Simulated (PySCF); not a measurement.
# C₄₀H₂₂: electronic excitations, NMR shifts, part 2 of 3

PySCF 2.14.0. Atoms count from 0. The steps go on from the part before.

### Step 4. NMR shifts: GIAO B97-D/pcSseg-1

Job settings and geometry (Å):

```
{"job": {"kind": "nmr", "basis": "pcSseg-1", "pop": false, "xc": "B97-D", "grid": 1}, "charge": 0, "multiplicity": 1}
C     -4.701736    -2.724719     2.798835
C     -3.633599    -2.203349     3.440121
C     -2.459287    -1.684734     2.812417
C     -2.359798    -1.098858     1.597130
C     -1.049194    -0.721744     1.078545
C     -0.702006     0.514625     0.649859
C     -1.646749     1.598540     0.654329
C     -1.299838     2.984400     0.867988
C     -2.553057     3.722775     0.859385
C     -3.554550     2.862905     0.596292
C     -3.008475     1.519287     0.475415
C     -3.775410     0.338116     0.131514
C     -4.843828     0.560961    -0.822549
C     -5.281526    -0.297484    -1.759047
C     -4.825264    -1.648862    -1.948704
C     -4.355308    -2.449775    -0.986763
C     -4.263926    -2.085065     0.431040
C     -4.816051    -2.869144     1.379608
C     -3.495408    -0.868230     0.697959
C     -0.097405     3.567011     1.099564
C      1.248311     3.064864     1.051829
C      2.177113     3.973197     1.549533
C      3.570864     3.954678     1.573656
C      4.439789     3.113083     0.936096
C      4.166116     1.975205     0.139487
C      5.322644     1.414660    -0.501928
C      5.574479     0.307940    -1.249518
C      4.780670    -0.809988    -1.667993
C      5.474492    -1.808641    -2.403977
C      5.045921    -2.998922    -2.922564
C      3.772669    -3.596276    -2.890829
C      2.627660    -3.107555    -2.325879
C      2.438363    -1.901332    -1.633208
C      1.207572    -1.509880    -1.094649
C      1.375626    -0.272276    -0.471929
C      0.671296     0.739227     0.228621
C      1.572514     1.788479     0.486961
C      2.904326     1.383296     0.004894
C      2.725302     0.134933    -0.628216
C      3.428406    -0.860729    -1.336663
H     -5.488836    -3.177989     3.388047
H     -3.598663    -2.268821     4.520433
H     -1.553271    -1.732449     3.405858
H     -0.283030    -1.483224     1.143898
H     -2.629872     4.781788     1.023730
H     -4.601763     3.100079     0.544551
H     -5.223375     1.572943    -0.863519
H     -5.992341     0.062568    -2.492833
H     -4.916338    -2.038359    -2.955333
H     -4.045690    -3.458421    -1.234475
H     -5.431949    -3.695369     1.042028
H     -0.153378     4.627167     1.326580
H      1.748441     4.854475     2.011956
H      4.024923     4.770358     2.124040
H      5.489567     3.356519     1.044933
H      6.202249     2.034365    -0.356734
H      6.604840     0.237836    -1.582564
H      6.522075    -1.585455    -2.573955
H      5.802697    -3.577717    -3.439752
H      3.698904    -4.559903    -3.379116
H      1.738562    -3.721489    -2.414390
H      0.298501    -2.078015    -1.173909
```

Level: GIAO B97-D/pcSseg-1 NMR shielding, non-relativistic, gas phase.

Log:

```text
start: PBE on a coarse grid of 53100 points
cycle   1  E = -1534.5928480496  dE =  7.285e+00  |g| = 1.020e+00  |ddm| = 1.010e+01
cycle   2  E = -1533.5343710896  dE =  1.058e+00  |g| = 1.855e+00  |ddm| = 4.342e+00
cycle   3  E = -1532.4746479588  dE =  1.060e+00  |g| = 2.146e+00  |ddm| = 5.122e+00
cycle   4  E = -1534.8280929484  dE = -2.353e+00  |g| = 4.665e-01  |ddm| = 3.584e+00
cycle   5  E = -1534.8557268493  dE = -2.763e-02  |g| = 3.567e-01  |ddm| = 1.087e+00
cycle   6  E = -1534.8853375255  dE = -2.961e-02  |g| = 1.958e-01  |ddm| = 7.030e-01
cycle   7  E = -1534.8974549489  dE = -1.212e-02  |g| = 7.115e-02  |ddm| = 3.294e-01
cycle   8  E = -1534.8984426538  dE = -9.877e-04  |g| = 5.596e-02  |ddm| = 1.724e-01
cycle   9  E = -1534.8991817434  dE = -7.391e-04  |g| = 2.551e-02  |ddm| = 9.775e-02
cycle  10  E = -1534.8993272246  dE = -1.455e-04  |g| = 1.333e-02  |ddm| = 5.034e-02
cycle  11  E = -1534.8993729007  dE = -4.568e-05  |g| = 6.976e-03  |ddm| = 2.530e-02
final grid: 233079 points
cycle  12  E = -1535.8565320185  dE = -5.358e-03  |g| = 4.094e-02  |ddm| = 6.819e-01
cycle  13  E = -1535.8509899281  dE =  5.542e-03  |g| = 1.299e-01  |ddm| = 2.747e-01
cycle  14  E = -1535.8566436273  dE = -5.654e-03  |g| = 3.447e-02  |ddm| = 2.237e-01
cycle  15  E = -1535.8570078745  dE = -3.642e-04  |g| = 1.479e-02  |ddm| = 7.715e-02
cycle  16  E = -1535.8570720150  dE = -6.414e-05  |g| = 6.130e-03  |ddm| = 3.143e-02
cycle  17  E = -1535.8570801694  dE = -8.154e-06  |g| = 2.596e-03  |ddm| = 1.180e-02
cycle  18  E = -1535.8570823514  dE = -2.182e-06  |g| = 8.921e-04  |ddm| = 4.070e-03
cycle  19  E = -1535.8570835034  dE = -1.152e-06  |g| = 4.951e-04  |ddm| = 1.824e-03
cycle  20  E = -1535.8570838311  dE = -3.277e-07  |g| = 1.899e-04  |ddm| = 9.523e-04
cycle  21  E = -1535.8570818650  dE =  1.966e-06  |g| = 7.767e-05  |ddm| = 4.309e-04
converged SCF energy = -1535.8570818650

GIAO shielding tensors (ppm)
atom      isotropic    diamagn.    paramagn.     s11        s22        s33       span
  0 C       45.926     253.915    -207.988    -70.623     52.756    155.646    226.269
  1 C       48.537     254.961    -206.424    -62.291     53.382    154.519    216.810
  2 C       48.895     249.729    -200.834    -40.242     48.421    138.506    178.748
  3 C       46.179     268.168    -221.989    -41.236     19.859    159.914    201.150
  4 C       59.520     260.643    -201.123     -7.683     53.219    133.025    140.708
  5 C       33.693     265.988    -232.295    -58.653     25.718    134.015    192.668
  6 C       54.621     256.258    -201.637    -23.784     44.243    143.405    167.188
  7 C       34.228     255.505    -221.276    -36.077     14.012    124.750    160.828
  8 C       54.037     248.738    -194.702    -33.728     64.650    131.187    164.915
  9 C       49.637     248.748    -199.111    -45.444     55.507    138.848    184.291
 10 C       28.051     259.264    -231.213    -60.677     22.487    122.342    183.020
 11 C       46.310     252.022    -205.712    -19.290     17.200    141.021    160.311
 12 C       42.930     252.841    -209.911    -70.612     50.273    149.128    219.741
 13 C       49.469     253.160    -203.691    -60.096     57.178    151.327    211.423
 14 C       44.971     253.325    -208.354    -61.132     48.903    147.144    208.277
 15 C       49.893     253.226    -203.333    -30.423     24.910    155.193    185.616
 16 C       46.917     258.656    -211.739    -27.247     15.563    152.434    179.681
 17 C       48.771     240.833    -192.062    -29.595     38.240    137.669    167.264
 18 C       50.056     258.655    -208.599     -4.452     13.056    141.563    146.015
 19 C       38.615     255.249    -216.633    -31.772     35.246    112.372    144.144
 20 C       44.635     256.794    -212.158    -23.560      8.330    149.137    172.697
 21 C       48.779     253.149    -204.371    -40.954     48.127    139.164    180.118
 22 C       54.579     257.890    -203.311    -48.558     58.710    153.586    202.143
 23 C       47.692     252.981    -205.289    -37.826     51.684    129.217    167.043
 24 C       46.268     252.173    -205.905    -15.904      8.155    146.553    162.456
 25 C       43.528     253.103    -209.574    -43.341     51.929    121.997    165.338
 26 C       45.894     252.380    -206.486    -38.247     53.591    122.338    160.585
 27 C       43.638     252.651    -209.013    -19.393      2.178    148.128    167.521
 28 C       51.516     245.706    -194.190    -34.959     58.876    130.631    165.590
 29 C       50.686     255.022    -204.336    -53.801     50.781    155.078    208.880
 30 C       59.239     256.298    -197.059    -39.396     59.489    157.625    197.021
 31 C       48.196     247.620    -199.425    -45.303     46.365    143.526    188.829
 32 C       40.817     270.461    -229.644    -28.583     15.493    135.541    164.123
 33 C       62.082     262.058    -199.976     -2.121     42.708    145.658    147.779
 34 C       38.738     252.590    -213.852    -15.772     -2.297    134.285    150.057
 35 C       51.254     262.311    -211.057      3.835     13.191    136.735    132.900
 36 C       51.178     260.116    -208.938     -7.640     29.285    131.889    139.529
 37 C       37.605     250.851    -213.246    -33.981     -7.956    154.752    188.733
 38 C       59.541     262.144    -202.604      8.694     17.272    152.656    143.962
 39 C       42.016     249.244    -207.228    -33.821      4.801    155.067    188.889
 40 H       25.288      22.939       2.349     22.948     25.890     27.026      4.078
 41 H       25.505      27.710      -2.205     22.994     26.064     27.457      4.462
 42 H       25.959      38.969     -13.010     22.389     24.826     30.663      8.275
 43 H       25.566      45.545     -19.979     18.113     26.573     32.012     13.899
 44 H       25.680      32.080      -6.401     24.043     25.513     27.484      3.441
 45 H       25.006      33.888      -8.881     23.188     23.820     28.011      4.822
 46 H       24.788      33.880      -9.092     21.784     22.800     29.778      7.994
 47 H       25.444      26.032      -0.588     23.440     24.982     27.909      4.469
 48 H       25.486      29.799      -4.313     23.638     24.983     27.838      4.200
 49 H       25.937      33.124      -7.188     21.799     26.486     29.525      7.726
 50 H       26.475      27.463      -0.987     23.907     25.519     30.000      6.093
 51 H       24.780      36.387     -11.607     19.314     24.265     30.762     11.448
 52 H       24.546      34.012      -9.466     18.786     24.415     30.437     11.650
 53 H       24.478      24.986      -0.508     19.206     25.932     28.295      9.089
 54 H       24.330      30.856      -6.526     18.530     24.873     29.587     11.057
 55 H       23.960      27.357      -3.397     16.995     24.695     30.189     13.194
 56 H       23.973      27.333      -3.360     17.043     24.934     29.942     12.898
 57 H       24.129      27.650      -3.521     17.788     24.805     29.793     12.005
 58 H       24.179      21.288       2.890     18.694     25.521     28.322      9.628
 59 H       24.512      27.729      -3.216     19.167     25.805     28.565      9.399
 60 H       23.324      37.372     -14.048     16.508     23.810     29.653     13.145
 61 H       22.927      44.690     -21.764     15.579     24.322     28.880     13.301
```

It took 39 s on 4 threads of Arm Neoverse V2, shared host; peak memory 2.6 GiB.

[end of part 2 of 3]
